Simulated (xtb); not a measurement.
**CH10BNOSi (SMILES [BH3-][NH2+]CO[SiH3]), run twice**

Wanted: the energy of CH10BNOSi, GFN2-xTB.

The results are computed with xtb 6.7.1.

### 1 Starting point

CH10BNOSi: 15 atoms, total charge 0, spin state singlet. SMILES: `[BH3-][NH2+]CO[SiH3]`. Geometry: a GFN2-xTB relaxation, a rough one for these elements and not checked as a minimum.

Bond lengths: B1–N2 1.659 Å, N2–C3 1.452 Å, C3–O4 1.388 Å, O4–Si5 1.632 Å, B1–H6 1.190 Å, B1–H7 1.189 Å, B1–H8 1.191 Å, N2–H9 1.016 Å, N2–H10 1.016 Å, C3–H11 1.095 Å, C3–H12 1.095 Å, Si5–H13 1.450 Å, Si5–H14 1.462 Å, Si5–H15 1.469 Å. Some angles: B1–N2–C3 113.5°, N2–C3–O4 112.2°, C3–O4–Si5 129.9°, B1–N2–H9 106.7°, B1–N2–H10 107.1°, C3–N2–H9 110.4°, C3–N2–H10 110.3°, N2–B1–H6 104.7°, N2–B1–H7 106.0°, N2–B1–H8 105.7°.

### 2 Try one

File xcontrol:

```
$scc
   maxiterations=8
$end
```

File start.xyz:

```xyz
15
CH10BNOSi
B     -1.10583000    -0.60086000     2.00383000
N     -0.05436000     0.09679000     0.92751000
C      0.24172000    -0.74310000    -0.21973000
O      1.13540000    -0.14094000    -1.09387000
Si     0.88227000     1.01173000    -2.22121000
H     -1.22047000     0.19938000     2.87681000
H     -0.58826000    -1.61124000     2.35866000
H     -2.11470000    -0.78125000     1.39794000
H     -0.47940000     0.96949000     0.62805000
H      0.79781000     0.31129000     1.43758000
H      0.69433000    -1.67183000     0.14412000
H     -0.70405000    -0.98323000    -0.71765000
H      2.22880000     1.10804000    -2.75086000
H     -0.13336000     0.57947000    -3.17974000
H      0.42010000     2.25626000    -1.59144000
```

Run with:

```sh
$ xtb start.xyz --gfn 2 --scc --input xcontrol > start.out
```

What it wrote:

```text
* xtb version 6.7.1
   ID    Z sym.   atoms
    1    5 B      1
    2    7 N      2
    3    6 C      3
    4    8 O      4
    5   14 Si     5
    6    1 H      6-15

           -------------------------------------------------
          |                Calculation Setup                |
           -------------------------------------------------

          program call               : xtb start.xyz --gfn 2 --scc --input xcontrol
          coordinate file            : start.xyz
          omp threads                :                     1

           -------------------------------------------------
          |                 G F N 2 - x T B                 |
           -------------------------------------------------

[... 2 lines left out ...]
        zeta-weighting                 0.500000
[... 34 lines left out ...]
          :  -> SCF convergence          0.1000000E-05 Eh   :
          :  -> wf. convergence          0.1000000E-03 e    :
[... 12 lines left out ...]
   *** convergence criteria cannot be satisfied within 8 iterations ***
[... 16 lines left out ...]
 SCC (total)                   0 d,  0 h,  0 min,  0.006 sec
 SCC setup                      ...        0 min,  0.000 sec (  1.559%)
 Dispersion                     ...        0 min,  0.000 sec (  0.964%)
 classical contributions        ...        0 min,  0.000 sec (  0.367%)
 integral evaluation            ...        0 min,  0.001 sec ( 17.797%)
 iterations                     ...        0 min,  0.002 sec ( 38.529%)
 molecular gradient             ...        0 min,  0.002 sec ( 39.086%)
 printout                       ...        0 min,  0.000 sec (  1.587%)

########################################################################
[ERROR] Program stopped due to fatal error
-3- Single point calculation terminated
-2- xtb_calculator_singlepoint: Electronic structure method terminated
-1- scf: Self consistent charge iterator did not converge
########################################################################
```

Standard error:

```text
ERROR STOP
Error termination. Backtrace:
abnormal termination of xtb
```

It took 0.074 s on 1 thread of Intel Xeon at 2.70GHz, shared host.

### 3 Diagnosis

The run stopped without converging.

The telling line is `1- scf: Self consistent charge iterator did not converge`. In place of `xtb start.xyz --gfn 2 --scc --input xcontrol > start.out` the sound input has `xtb --iterations 20 --scc -- geom.xyz | tee xtb.out`. 

### 4 The mended input

File geom.xyz:

```xyz
15
CH10BNOSi
B     -1.10583000    -0.60086000     2.00383000
N     -0.05436000     0.09679000     0.92751000
C      0.24172000    -0.74310000    -0.21973000
O      1.13540000    -0.14094000    -1.09387000
Si     0.88227000     1.01173000    -2.22121000
H     -1.22047000     0.19938000     2.87681000
H     -0.58826000    -1.61124000     2.35866000
H     -2.11470000    -0.78125000     1.39794000
H     -0.47940000     0.96949000     0.62805000
H      0.79781000     0.31129000     1.43758000
H      0.69433000    -1.67183000     0.14412000
H     -0.70405000    -0.98323000    -0.71765000
H      2.22880000     1.10804000    -2.75086000
H     -0.13336000     0.57947000    -3.17974000
H      0.42010000     2.25626000    -1.59144000
```

Run with:

```sh
$ xtb --iterations 20 --scc -- geom.xyz | tee xtb.out
```

What it wrote:

```text
* xtb version 6.7.1
   ID    Z sym.   atoms
    1    5 B      1
    2    7 N      2
    3    6 C      3
    4    8 O      4
    5   14 Si     5
    6    1 H      6-15

           -------------------------------------------------
          |                Calculation Setup                |
           -------------------------------------------------

          program call               : xtb --iterations 20 --scc -- geom.xyz
          coordinate file            : geom.xyz
          omp threads                :                     1

           -------------------------------------------------
          |                 G F N 2 - x T B                 |
           -------------------------------------------------

[... 2 lines left out ...]
        zeta-weighting                 0.500000
[... 34 lines left out ...]
          :  -> SCF convergence          0.1000000E-05 Eh   :
          :  -> wf. convergence          0.1000000E-03 e    :
[... 12 lines left out ...]
   *** convergence criteria satisfied after 12 iterations ***
[... 28 lines left out ...]
         :: total energy             -17.245481139132 Eh    ::
[... 70 lines left out ...]
molecular dipole:
[... 9 lines left out ...]
           -------------------------------------------------
          | TOTAL ENERGY              -17.245481139132 Eh   |
          | GRADIENT NORM               0.000756660109 Eh/α |
          | HOMO-LUMO GAP               4.626267396100 eV   |
           -------------------------------------------------

------------------------------------------------------------------------
------------------------------------------------------------------------
 total:
 * wall-time:     0 d,  0 h,  0 min,  0.017 sec
 *  cpu-time:     0 d,  0 h,  0 min,  0.017 sec
 * ratio c/w:     0.995 speedup
 SCF:
 * wall-time:     0 d,  0 h,  0 min,  0.007 sec
 *  cpu-time:     0 d,  0 h,  0 min,  0.007 sec
 * ratio c/w:     1.000 speedup
```

Standard error:

```text
normal termination of xtb
```

It took 0.043 s on 1 thread of Intel Xeon at 2.70GHz, shared host.

### 5 Summary of results

At GFN2-xTB:

| quantity | value |
| --- | --- |
| total energy | -17.24548 Eh |
| dipole moment | 5.02 D |
| HOMO energy | -10.01 eV |
| LUMO energy | -5.39 eV |
| HOMO–LUMO gap | 4.63 eV |
| dispersion energy | -23.75 kJ/mol |
| mean polarisability (D4 model) | 78.5 bohr³ |
